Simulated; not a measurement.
# C2H6CuO2P: relaxing the atoms, batch in weak fields and harmonic vibrations, part 2 of 3

The task, for C2H6CuO2P: 6 runs in a chain (relaxing the atoms, batch in weak fields and harmonic vibrations).

DFT B3LYP, Gaussian basis def2-svp, and further levels as typed in the inputs. Earlier steps stand in the parts before.

### Step 4. Harmonic vibrations

It takes the final geometry of step 3.

input.yaml

```yaml
crystal:
  periodic: [false, false, false]
  atoms:
    - { symbol: C, position_ang: [0.7493922, -0.00610568, -0.24740341] }
    - { symbol: O, position_ang: [1.96953462, 0.26003748, -0.46606462] }
    - { symbol: O, position_ang: [0.34233142, -0.27540606, 0.91990977] }
    - { symbol: C, position_ang: [-0.2244405, 0.00012035, -1.40706293] }
    - { symbol: H, position_ang: [0.10112285, -0.73337795, -2.16112343] }
    - { symbol: H, position_ang: [-1.24218463, -0.23528984, -1.0718161] }
    - { symbol: H, position_ang: [-0.20739778, 0.98742508, -1.89416601] }
    - { symbol: Cu, position_ang: [2.31440752, -0.01229887, 1.56508457] }
    - { symbol: P, position_ang: [3.71571442, -0.01052194, 3.22142016] }
    - { symbol: H, position_ang: [3.45373727, -0.76048479, 4.400512] }
    - { symbol: H, position_ang: [5.05683442, -0.44137224, 3.03107334] }
    - { symbol: H, position_ang: [4.00833819, 1.22727445, 3.85366666] }
basis:
  gaussian: { orbitals: def2-svp }
hamiltonian:
  xc: { name: B3LYP }
phonons: {}
```

The run is started by

```sh
$ dft run input.yaml --threads 6 --pin off --max-ram 10240MiB --backend cpu --events-out ev --progress --plain --runs-dir out
```

Standard output (excerpt; [...] marks lines left out):

```text
Warning: RAYON_NUM_THREADS=6 ignored (pool sized by the plan → 6); use --threads N
[...]
Functional definition: B3LYP
[...]
1498 factors; integrals over basis functions are off by at most 3.0e-4 eV
[...]
mean field -60185.02133062 eV, -2211.7587390275 hartree, gradient 6.7e-5 eV, S^2 0.000000; 0 other end points of the search recorded, 0 dependent functions left out
[...]
reference -60185.02147520 eV, -2211.7587443409 hartree; 39, 39 occupied and 96, 96 virtual orbitals, 1498 factors
[...]
1498 factors; integrals over basis functions are off by at most 3.0e-4 eV
mean field -60185.02116702 eV, -2211.7587330154 hartree, gradient 1.6e-6 eV, S^2 0.000000; 0 other end points of the search recorded, 0 dependent functions left out
[...]
reference -60185.02147622 eV, -2211.7587443783 hartree; 39, 39 occupied and 96, 96 virtual orbitals, 1498 factors
[...]
1498 factors; integrals over basis functions are off by at most 3.0e-4 eV
```

### Step 5. More of the same log: b3-vib

The log, continued (excerpt; [...] marks lines left out):

```text
mean field -60185.02117292 eV, -2211.7587332321 hartree, gradient 2.9e-6 eV, S^2 0.000000; 0 other end points of the search recorded, 0 dependent functions left out
[...]
reference -60185.02148207 eV, -2211.7587445933 hartree; 39, 39 occupied and 96, 96 virtual orbitals, 1498 factors
[...]
1498 factors; integrals over basis functions are off by at most 3.0e-4 eV
[...]
mean field -60185.02123996 eV, -2211.7587356958 hartree, gradient 2.8e-6 eV, S^2 0.000000; 0 other end points of the search recorded, 0 dependent functions left out
[...]
reference -60185.02154917 eV, -2211.7587470592 hartree; 39, 39 occupied and 96, 96 virtual orbitals, 1498 factors
[...]
1498 factors; integrals over basis functions are off by at most 3.0e-4 eV
mean field -60185.02124018 eV, -2211.7587357041 hartree, gradient 1.4e-6 eV, S^2 0.000000; 0 other end points of the search recorded, 0 dependent functions left out
[...]
```

### Step 6. The output, continued: b3-vib

The log, continued (excerpt; [...] marks lines left out):

```text
reference -60185.02154939 eV, -2211.7587470672 hartree; 39, 39 occupied and 96, 96 virtual orbitals, 1498 factors
[...]
1498 factors; integrals over basis functions are off by at most 3.0e-4 eV
[...]
mean field -60185.02124243 eV, -2211.7587357866 hartree, gradient 1.5e-6 eV, S^2 0.000000; 0 other end points of the search recorded, 0 dependent functions left out
[...]
Atom 10 at     5.056834    -0.441372     3.031073 Å, force     0.000085     0.000017     0.000040 eV/Å
Atom 11 at     4.008338     1.227274     3.853667 Å, force    -0.000037     0.000015    -0.000020 eV/Å
Dipole moment:     0.672852     0.007204     0.768291 e Å
Vibrations: 4.62 15.43 53.69 56.77 148.61 165.66 251.22 387.88 421.13 434.93 461.85 614.53 700.91 961.99 1011.59 1029.37 1051.38 1116.49 1128.49 1353.79 1430.58 1448.79 1498.23 1635.03 2423.51 2426.19 2438.87 3046.45 3123.77 3164.50 cm⁻¹, zero-point energy 2.108118 eV
```

It took 2.9 min on 6 threads of Arm Neoverse N1, shared host; peak memory 0.39 GiB.

Harmonic frequencies from the force constants, with rigid motions projected out (i: imaginary):

```csv
mode,cm⁻¹,IR (km/mol)
1,5,0.1
2,15,2.1
3,54,0.3
4,57,1.6
5,149,9.2
6,166,6.9
7,251,34.0
8,389,7.1
9,421,2.1
10,435,0.1
11,462,0.5
12,615,7.0
13,701,61.0
14,962,22.8
15,1012,5.3
16,1029,127.1
17,1052,7.4
18,1117,8.6
19,1129,14.8
20,1354,2.2
21,1431,42.7
22,1449,6.3
23,1499,303.1
24,1636,297.6
25,2424,51.9
26,2426,49.4
27,2439,21.9
28,3047,6.6
29,3124,7.1
30,3165,9.7
```

### Step 7. Relaxing the atoms: B3LYP, Gaussian basis def2-tzvp

It takes the final geometry of step 2.

Changes to input.yaml since step 4:

```diff
@@ -1 +1,4 @@
+relax:
+  f_tol: 0.001
+  max_steps: 200
 crystal:
@@ -16,5 +19,4 @@
 basis:
-  gaussian: { orbitals: def2-svp }
+  gaussian: { orbitals: def2-tzvp }
 hamiltonian:
   xc: { name: B3LYP }
-phonons: {}
```

The run is started by

```sh
$ dft run input.yaml --threads 6 --pin off --max-ram 10240MiB --backend cpu --events-out ev --progress --plain --runs-dir out
```

Standard output:

```text
Warning: RAYON_NUM_THREADS=6 ignored (pool sized by the plan → 6); use --threads N
[... 8 set-up lines as earlier in the session ...]
1750 factors; their error is unknown
mean field evaluation 1: about -60190.2325 eV, gradient 8.8e1 eV
mean field evaluation 2: about -59834.2793 eV, gradient 5.5e2 eV
mean field evaluation 4: about -60201.1452 eV, gradient 3.7e1 eV
mean field evaluation 8: about -60202.3146 eV, gradient 5.1e-1 eV
mean field evaluation 16: about -60202.3457 eV, gradient 7.6e-4 eV
mean field -60202.34571530 eV, -2212.3953984218 hartree, gradient 6.0e-5 eV, S^2 0.000000; 0 other end points of the search recorded, 0 dependent functions left out
the calculation of the forces begins
reference -60202.34605378 eV, -2212.3954108608 hartree; 39, 39 occupied and 203, 203 virtual orbitals, 1750 factors
relax step   1: F+E_penalty+E_count = -60202.34571530 eV  Δ(F+E_penalty+E_count) = +0.000e0 eV  max|allowed force component| = 3.126e-1 eV/Å  Δτ_max = 0.0000 Å  (34 SCF iters, accepted)
these checks for a lower state are left out or cut short: starts, cluster_reference, orbital_swaps, neighbouring_geometries, increment
1750 factors; their error is unknown
mean field -60202.35508041 eV, -2212.3957425833 hartree, gradient 2.2e-5 eV, S^2 0.000000; 0 other end points of the search recorded, 0 dependent functions left out
the calculation of the forces begins
reference -60202.35541793 eV, -2212.3957549870 hartree; 39, 39 occupied and 203, 203 virtual orbitals, 1750 factors
relax step   2: F+E_penalty+E_count = -60202.35508041 eV  Δ(F+E_penalty+E_count) = -9.365e-3 eV  max|allowed force component| = 9.174e-2 eV/Å  Δτ_max = 0.0105 Å  (38 SCF iters, accepted)
these checks for a lower state are left out or cut short: starts, cluster_reference, orbital_swaps, neighbouring_geometries, increment
1750 factors; their error is unknown
mean field evaluation 32: about -60202.3560 eV, gradient 3.9e-1 eV
mean field -60202.35624408 eV, -2212.3957853472 hartree, gradient 2.2e-5 eV, S^2 0.000000; 0 other end points of the search recorded, 0 dependent functions left out
the calculation of the forces begins
reference -60202.35658114 eV, -2212.3957977341 hartree; 39, 39 occupied and 203, 203 virtual orbitals, 1750 factors
relax step   3: F+E_penalty+E_count = -60202.35624408 eV  Δ(F+E_penalty+E_count) = -1.164e-3 eV  max|allowed force component| = 1.952e-2 eV/Å  Δτ_max = 0.0053 Å  (38 SCF iters, accepted)
these checks for a lower state are left out or cut short: starts, cluster_reference, orbital_swaps, neighbouring_geometries, increment
1750 factors; their error is unknown
mean field -60202.35624911 eV, -2212.3957855323 hartree, gradient 2.2e-5 eV, S^2 0.000000; 0 other end points of the search recorded, 0 dependent functions left out
the calculation of the forces begins
reference -60202.35658618 eV, -2212.3957979190 hartree; 39, 39 occupied and 203, 203 virtual orbitals, 1750 factors
relax step   4: F+E_penalty+E_count = -60202.35624911 eV  Δ(F+E_penalty+E_count) = -5.035e-6 eV  max|allowed force component| = 1.897e-2 eV/Å  Δτ_max = 0.0014 Å  (39 SCF iters, accepted)
these checks for a lower state are left out or cut short: starts, cluster_reference, orbital_swaps, neighbouring_geometries, increment
1750 factors; their error is unknown
mean field -60202.35625995 eV, -2212.3957859306 hartree, gradient 2.2e-5 eV, S^2 0.000000; 0 other end points of the search recorded, 0 dependent functions left out
the calculation of the forces begins
reference -60202.35659702 eV, -2212.3957983175 hartree; 39, 39 occupied and 203, 203 virtual orbitals, 1750 factors
relax step   5: F+E_penalty+E_count = -60202.35625995 eV  Δ(F+E_penalty+E_count) = -1.084e-5 eV  max|allowed force component| = 3.053e-3 eV/Å  Δτ_max = 0.0009 Å  (38 SCF iters, accepted)
these checks for a lower state are left out or cut short: starts, cluster_reference, orbital_swaps, neighbouring_geometries, increment
1750 factors; their error is unknown
mean field -60202.35626111 eV, -2212.3957859732 hartree, gradient 2.2e-5 eV, S^2 0.000000; 0 other end points of the search recorded, 0 dependent functions left out
the calculation of the forces begins
reference -60202.35659818 eV, -2212.3957983602 hartree; 39, 39 occupied and 203, 203 virtual orbitals, 1750 factors
relax step   6: F+E_penalty+E_count = -60202.35626111 eV  Δ(F+E_penalty+E_count) = -1.160e-6 eV  max|allowed force component| = 4.206e-3 eV/Å  Δτ_max = 0.0008 Å  (39 SCF iters, accepted)
these checks for a lower state are left out or cut short: starts, cluster_reference, orbital_swaps, neighbouring_geometries, increment
1750 factors; their error is unknown
mean field evaluation 64: about -60202.3563 eV, gradient 2.2e-5 eV
mean field -60202.35626444 eV, -2212.3957860954 hartree, gradient 2.2e-5 eV, S^2 0.000000; 0 other end points of the search recorded, 0 dependent functions left out
the calculation of the forces begins
reference -60202.35660151 eV, -2212.3957984827 hartree; 39, 39 occupied and 203, 203 virtual orbitals, 1750 factors
relax step   7: F+E_penalty+E_count = -60202.35626444 eV  Δ(F+E_penalty+E_count) = -3.323e-6 eV  max|allowed force component| = 3.615e-3 eV/Å  Δτ_max = 0.0015 Å  (38 SCF iters, accepted)
these checks for a lower state are left out or cut short: starts, cluster_reference, orbital_swaps, neighbouring_geometries, increment
1750 factors; their error is unknown
mean field -60202.35626746 eV, -2212.3957862066 hartree, gradient 2.2e-5 eV, S^2 0.000000; 0 other end points of the search recorded, 0 dependent functions left out
the calculation of the forces begins
reference -60202.35660455 eV, -2212.3957985943 hartree; 39, 39 occupied and 203, 203 virtual orbitals, 1750 factors
relax step   8: F+E_penalty+E_count = -60202.35626746 eV  Δ(F+E_penalty+E_count) = -3.027e-6 eV  max|allowed force component| = 5.747e-3 eV/Å  Δτ_max = 0.0027 Å  (38 SCF iters, accepted)
these checks for a lower state are left out or cut short: starts, cluster_reference, orbital_swaps, neighbouring_geometries, increment
1750 factors; their error is unknown
mean field -60202.35626863 eV, -2212.3957862496 hartree, gradient 2.2e-5 eV, S^2 0.000000; 0 other end points of the search recorded, 0 dependent functions left out
the calculation of the forces begins
reference -60202.35660573 eV, -2212.3957986376 hartree; 39, 39 occupied and 203, 203 virtual orbitals, 1750 factors
relax step   9: F+E_penalty+E_count = -60202.35626863 eV  Δ(F+E_penalty+E_count) = -1.171e-6 eV  max|allowed force component| = 3.862e-3 eV/Å  Δτ_max = 0.0016 Å  (39 SCF iters, accepted)
these checks for a lower state are left out or cut short: starts, cluster_reference, orbital_swaps, neighbouring_geometries, increment
1750 factors; their error is unknown
mean field -60202.35626919 eV, -2212.3957862699 hartree, gradient 2.2e-5 eV, S^2 0.000000; 0 other end points of the search recorded, 0 dependent functions left out
the calculation of the forces begins
reference -60202.35660628 eV, -2212.3957986580 hartree; 39, 39 occupied and 203, 203 virtual orbitals, 1750 factors
relax step  10: F+E_penalty+E_count = -60202.35626919 eV  Δ(F+E_penalty+E_count) = -5.532e-7 eV  max|allowed force component| = 8.680e-4 eV/Å  Δτ_max = 0.0010 Å  (39 SCF iters, accepted)
1750 factors; their error is unknown
mean field evaluation 96: about -60201.1493 eV, gradient 3.8e1 eV
mean field -60202.35626919 eV, -2212.3957862699 hartree, gradient 2.2e-5 eV, S^2 0.000000; 1 other end points of the search recorded, 0 dependent functions left out
the calculation of the forces begins
reference -60202.35660628 eV, -2212.3957986580 hartree; 39, 39 occupied and 203, 203 virtual orbitals, 1750 factors
Total energy: -60202.35660628 eV, -2212.3957986580 hartree
Atom 0 at     0.747814    -0.004465    -0.248245 Å, force     0.000221     0.000015     0.000868 eV/Å
Atom 1 at     1.968313     0.262604    -0.463995 Å, force    -0.000110     0.000119    -0.000725 eV/Å
Atom 2 at     0.344311    -0.271742     0.920493 Å, force    -0.000475    -0.000158    -0.000245 eV/Å
Atom 3 at    -0.221116    -0.001435    -1.404367 Å, force     0.000008     0.000030    -0.000340 eV/Å
Atom 4 at     0.101927    -0.732296    -2.147369 Å, force    -0.000006    -0.000053     0.000110 eV/Å
Atom 5 at    -1.229243    -0.234459    -1.071065 Å, force    -0.000103     0.000077    -0.000003 eV/Å
Atom 6 at    -0.205441     0.976887    -1.886950 Å, force     0.000061     0.000053     0.000065 eV/Å
Atom 7 at     2.321587    -0.004603     1.566620 Å, force     0.000507    -0.000227     0.000260 eV/Å
Atom 8 at     3.716240    -0.008596     3.220981 Å, force    -0.000038     0.000090    -0.000002 eV/Å
Atom 9 at     3.444393    -0.760073     4.382486 Å, force    -0.000099    -0.000055     0.000028 eV/Å
Atom 10 at     5.043758    -0.440192     3.024707 Å, force     0.000105    -0.000005     0.000001 eV/Å
Atom 11 at     4.004846     1.218369     3.850733 Å, force    -0.000070     0.000115    -0.000018 eV/Å
Dipole moment:     0.638510     0.003288     0.733988 e Å
```

It took 90 s on 6 threads of Arm Neoverse N1, shared host; peak memory 0.87 GiB.

Relaxation path:

| step | E - E(step 1) (eV) | largest force component (eV/Å) |
| --- | --- | --- |
| 1 | 0.0000 | 0.3126 |
| 2 | -0.0094 | 0.0917 |
| 3 | -0.0105 | 0.0195 |
| 4 | -0.0105 | 0.0190 |
| 5 | -0.0105 | 0.0031 |
| 6 | -0.0105 | 0.0042 |
| 7 | -0.0105 | 0.0036 |
| 8 | -0.0106 | 0.0057 |
| 9 | -0.0106 | 0.0039 |
| 10 | -0.0106 | 0.0009 |

Step 1 is the start.

Before: Bond lengths: C1–O2 1.268 Å, C1–O3 1.265 Å, C1–C4 1.514 Å, C4–H5 1.101 Å, C4–H6 1.097 Å, C4–H7 1.101 Å, O2–Cu8 2.078 Å, O3–Cu8 2.092 Å, Cu8–P9 2.170 Å, P9–H10 1.422 Å, P9–H11 1.421 Å, P9–H12 1.420 Å. Angles (14 of 20 angles, heavy atoms first): C1–O2–Cu8 87.9°, O2–C1–O3 120.9°, O2–C1–C4 119.1°, O3–C1–C4 120.0°, C1–O3–Cu8 87.4°, O2–Cu8–O3 63.8°, O2–Cu8–P9 148.6°, O3–Cu8–P9 147.6°, C1–C4–H5 109.4°, C1–C4–H6 111.2°, C1–C4–H7 109.4°, Cu8–P9–H10 120.9°, Cu8–P9–H11 120.5°, Cu8–P9–H12 118.3°.

After: Bond lengths: C1–O2 1.268 Å, C1–O3 1.265 Å, C1–C4 1.508 Å, C4–H5 1.091 Å, C4–H6 1.087 Å, C4–H7 1.091 Å, O2–Cu8 2.078 Å, O3–Cu8 2.097 Å, Cu8–P9 2.164 Å, P9–H10 1.410 Å, P9–H11 1.410 Å, P9–H12 1.409 Å. Angles (14 of 20 angles, heavy atoms first): C1–O2–Cu8 88.3°, O2–C1–O3 120.6°, O2–C1–C4 119.2°, O3–C1–C4 120.2°, C1–O3–Cu8 87.5°, O2–Cu8–O3 63.6°, O2–Cu8–P9 149.0°, O3–Cu8–P9 147.5°, C1–C4–H5 109.3°, C1–C4–H6 111.1°, C1–C4–H7 109.4°, Cu8–P9–H10 120.4°, Cu8–P9–H11 120.1°, Cu8–P9–H12 118.2°.

### Step 8. Batch in weak fields

It takes final geometries of earlier steps.

input.yaml

```yaml
hamiltonian:
  xc: { name: B3LYP }
batch:
  members: [f0p.yaml, f0m.yaml, f1p.yaml, f1m.yaml, f2p.yaml, f2m.yaml]
output:
  forces: true
scf:
  lower_state_search: "off"
# f0m.yaml, one of 6 members:
crystal:
  periodic: [false, false, false]
  atoms:
    - { symbol: C, position_ang: [0.74781361, -0.00446475, -0.24824457] }
    - { symbol: O, position_ang: [1.96831335, 0.26260422, -0.46399455] }
    - { symbol: O, position_ang: [0.34431055, -0.27174238, 0.92049296] }
    - { symbol: C, position_ang: [-0.22111579, -0.00143503, -1.4043671] }
    - { symbol: H, position_ang: [0.10192725, -0.73229557, -2.14736892] }
    - { symbol: H, position_ang: [-1.22924273, -0.23445904, -1.07106466] }
    - { symbol: H, position_ang: [-0.20544073, 0.97688677, -1.88694978] }
    - { symbol: Cu, position_ang: [2.32158722, -0.00460288, 1.56662013] }
    - { symbol: P, position_ang: [3.71624018, -0.00859598, 3.22098056] }
    - { symbol: H, position_ang: [3.44439291, -0.76007251, 4.3824861] }
    - { symbol: H, position_ang: [5.04375834, -0.44019152, 3.02470702] }
    - { symbol: H, position_ang: [4.00484585, 1.21836865, 3.85073282] }
basis:
  gaussian:
    orbitals: def2-tzvp
    point_charges:
      - { charge: 2.500062, position_ang: [61.669783, 0.0, 0.812003] }
      - { charge: -2.500062, position_ang: [-58.330217, 0.0, 0.812003] }
```

Standard output (excerpt; [...] marks lines left out):

```text
Warning: RAYON_NUM_THREADS=6 ignored (pool sized by the plan → 6); use --threads N
[...]
[... 1 set-up line as earlier in the session ...]
[...]
Member 4: Total energy: -60202.37148141 eV, -2212.3963453086 hartree
Member 4: Atom 0 at     0.747814    -0.004465    -0.248245 Å, force     0.001017    -0.004221     0.031380 eV/Å
Member 4: Atom 1 at     1.968313     0.262604    -0.463995 Å, force    -0.001525     0.001712    -0.019733 eV/Å
[...]
Member 3: Atom 9 at     3.444393    -0.760073     4.382486 Å, force    -0.000828     0.000954    -0.000963 eV/Å
Member 3: Atom 10 at     5.043758    -0.440192     3.024707 Å, force    -0.000390     0.000942    -0.000558 eV/Å
Member 3: Atom 11 at     4.004846     1.218369     3.850733 Å, force     0.001136     0.001186     0.001444 eV/Å
Member 3: Dipole moment:     0.638236    -0.008239     0.734271 e Å
Member 3: Checks for a lower state left out: stability, starts, cluster_reference, orbital_swaps, neighbouring_geometries, increment
```

Run time: 35 s. Hardware: 6 threads of Arm Neoverse N1, shared host; peak memory 2.5 GiB.

### Step 9. Harmonic vibrations

It takes the final geometry of step 8.

Changes to input.yaml since step 8:

```diff
@@ -1,10 +1 @@
-hamiltonian:
-  xc: { name: B3LYP }
-batch:
-  members: [f0p.yaml, f0m.yaml, f1p.yaml, f1m.yaml, f2p.yaml, f2m.yaml]
-output:
-  forces: true
-scf:
-  lower_state_search: "off"
-# f0m.yaml, one of 6 members:
 crystal:
@@ -25,6 +16,5 @@
 basis:
-  gaussian:
-    orbitals: def2-tzvp
-    point_charges:
-      - { charge: 2.500062, position_ang: [61.669783, 0.0, 0.812003] }
-      - { charge: -2.500062, position_ang: [-58.330217, 0.0, 0.812003] }
+  gaussian: { orbitals: def2-tzvp }
+hamiltonian:
+  xc: { name: B3LYP }
+phonons: {}
```

The run is started by

```sh
$ dft run input.yaml --threads 6 --pin off --max-ram 10240MiB --backend cpu --events-out ev --progress --plain --runs-dir out
```

Standard output (excerpt; [...] marks lines left out):

```text
Warning: RAYON_NUM_THREADS=6 ignored (pool sized by the plan → 6); use --threads N
[...]
[... 1 set-up line as earlier in the session ...]
[...]
1750 factors; their error is unknown
[...]
mean field -60202.35626919 eV, -2212.3957862701 hartree, gradient 5.9e-5 eV, S^2 0.000000; 0 other end points of the search recorded, 0 dependent functions left out
[...]
reference -60202.35660629 eV, -2212.3957986582 hartree; 39, 39 occupied and 203, 203 virtual orbitals, 1750 factors
[...]
reference -60202.35644367 eV, -2212.3957926819 hartree; 39, 39 occupied and 203, 203 virtual orbitals, 1750 factors
[...]
1750 factors; their error is unknown
mean field -60202.35610703 eV, -2212.3957803109 hartree, gradient 2.3e-6 eV, S^2 0.000000; 0 other end points of the search recorded, 0 dependent functions left out
[...]
reference -60202.35644413 eV, -2212.3957926991 hartree; 39, 39 occupied and 203, 203 virtual orbitals, 1750 factors
[...]
1750 factors; their error is unknown
```

### Step 10. More of the same log: b3t-vib

Output, continued (excerpt; [...] marks lines left out):

```text
mean field -60202.35611473 eV, -2212.3957805938 hartree, gradient 2.3e-6 eV, S^2 0.000000; 0 other end points of the search recorded, 0 dependent functions left out
[...]
reference -60202.35645187 eV, -2212.3957929832 hartree; 39, 39 occupied and 203, 203 virtual orbitals, 1750 factors
[...]
1750 factors; their error is unknown
[...]
reference -60202.35651490 eV, -2212.3957952997 hartree; 39, 39 occupied and 203, 203 virtual orbitals, 1750 factors
[...]
1750 factors; their error is unknown
mean field -60202.35617847 eV, -2212.3957829360 hartree, gradient 2.3e-6 eV, S^2 0.000000; 0 other end points of the search recorded, 0 dependent functions left out
[...]
reference -60202.35651560 eV, -2212.3957953255 hartree; 39, 39 occupied and 203, 203 virtual orbitals, 1750 factors
```

### Step 11. The output, continued: b3t-vib

Output, continued (excerpt; [...] marks lines left out):

```text
[...]
1750 factors; their error is unknown
mean field -60202.35617995 eV, -2212.3957829903 hartree, gradient 2.3e-6 eV, S^2 0.000000; 0 other end points of the search recorded, 0 dependent functions left out
[...]
reference -60202.35651705 eV, -2212.3957953786 hartree; 39, 39 occupied and 203, 203 virtual orbitals, 1750 factors
[...]
1750 factors; their error is unknown
[...]
WARN: phonons: modes at or below zero, which the zero-point energy, F, S and C_V leave out: 1, the lowest at -1.88 cm⁻¹. A minimum has none, and a first-order saddle one
[...]
Atom 9 at     3.444393    -0.760073     4.382486 Å, force    -0.000099    -0.000054     0.000028 eV/Å
Atom 10 at     5.043758    -0.440192     3.024707 Å, force     0.000104    -0.000004     0.000001 eV/Å
Atom 11 at     4.004846     1.218369     3.850733 Å, force    -0.000070     0.000114    -0.000019 eV/Å
Dipole moment:     0.638510     0.003288     0.733987 e Å
Vibrations: -1.88 6.97 41.62 55.99 143.61 149.69 244.21 379.08 420.30 433.29 459.60 625.25 690.09 948.75 1024.26 1027.64 1072.03 1127.10 1137.60 1379.52 1451.82 1475.96 1480.21 1570.72 2439.85 2442.21 2450.70 3050.63 3107.68 3146.25 cm⁻¹, zero-point energy 2.106655 eV
```

Wall time 7.2 min (6 threads of Arm Neoverse N1, shared host); peak memory 0.91 GiB.

Harmonic frequencies from the force constants, with rigid motions projected out (i: imaginary):

```csv
mode,cm⁻¹,IR (km/mol)
1,2i,0.7
2,7,0.2
3,42,0.1
4,56,2.4
5,144,10.0
6,150,8.6
7,244,37.7
8,380,7.6
9,420,1.0
10,433,0.2
11,460,0.2
12,625,5.5
13,690,61.4
14,949,17.0
15,1024,116.5
16,1028,8.8
17,1072,5.0
18,1127,6.8
19,1138,11.3
20,1380,6.1
21,1452,166.4
22,1476,195.1
23,1480,9.3
24,1571,279.6
25,2440,28.1
26,2442,41.9
27,2451,16.0
28,3051,7.5
29,3108,8.4
30,3147,12.1
```

[end of part 2 of 3]
